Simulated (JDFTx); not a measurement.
**ZrB under changes of volume**

One of the cells (12.568 Å³/atom); the others are scaled copies at fixed shape and fractional positions:

```
CELL_PARAMETERS angstrom
0.00000 2.32500 2.32500
2.32500 0.00000 2.32500
2.32500 2.32500 0.00000
ATOMIC_POSITIONS crystal
Zr 0.00000 0.00000 0.00000
B 0.50000 0.50000 0.50000
```

```yaml
Program: JDFTx 1.7.0 (patched build)
Functional: PBE
Potentials_or_basis: PseudoDojo-SR-PBE-0.5-standard
Cutoff: 1034 eV
Density_cutoff: 4136 eV
k_mesh: 10 × 10 × 10
Occupations: fermi-dirac, width 0.05 eV
Spin: no spin polarisation
```

| volume (Å³/atom) | energy over the lowest point (meV/atom) | pressure (GPa) |
| --- | --- | --- |
| 11.814 | 332.38 | 54.0 |
| 12.065 | 253.29 | 47.0 |
| 12.317 | 184.77 | 40.5 |
| 12.568 | 125.95 | 34.6 |
| 12.819 | 76.03 | 29.2 |
| 13.071 | ? | ? |
| 13.322 | 0.00 | 19.6 |

Question: What does the run at 13.071 Å³/atom give?

Answer: Energy over the lowest point 34.27 meV/atom; pressure 24.2 GPa.

Worked out: A Birch-Murnaghan fit of order 3 (a polynomial in V^(-2/3)) to the other rows has no minimum within the range. It gives 34.19 meV/atom at 13.071 Å³/atom, against the run's 34.27, and -dE/dV = 24.2 GPa, against 24.2.

Energies are extrapolated to zero smearing.

Run times: 7 timed runs behind this (PBE equation of state; inputs of 2 atoms) took 30 to 38 s of wall time each (median 32 s), on one thread of Intel Xeon Platinum 8488C (Sapphire Rapids). Launch command: `jdftx -c 1 -i ZrB.in -o ZrB.out`. The hosts were shared with other jobs, which can slow a run.
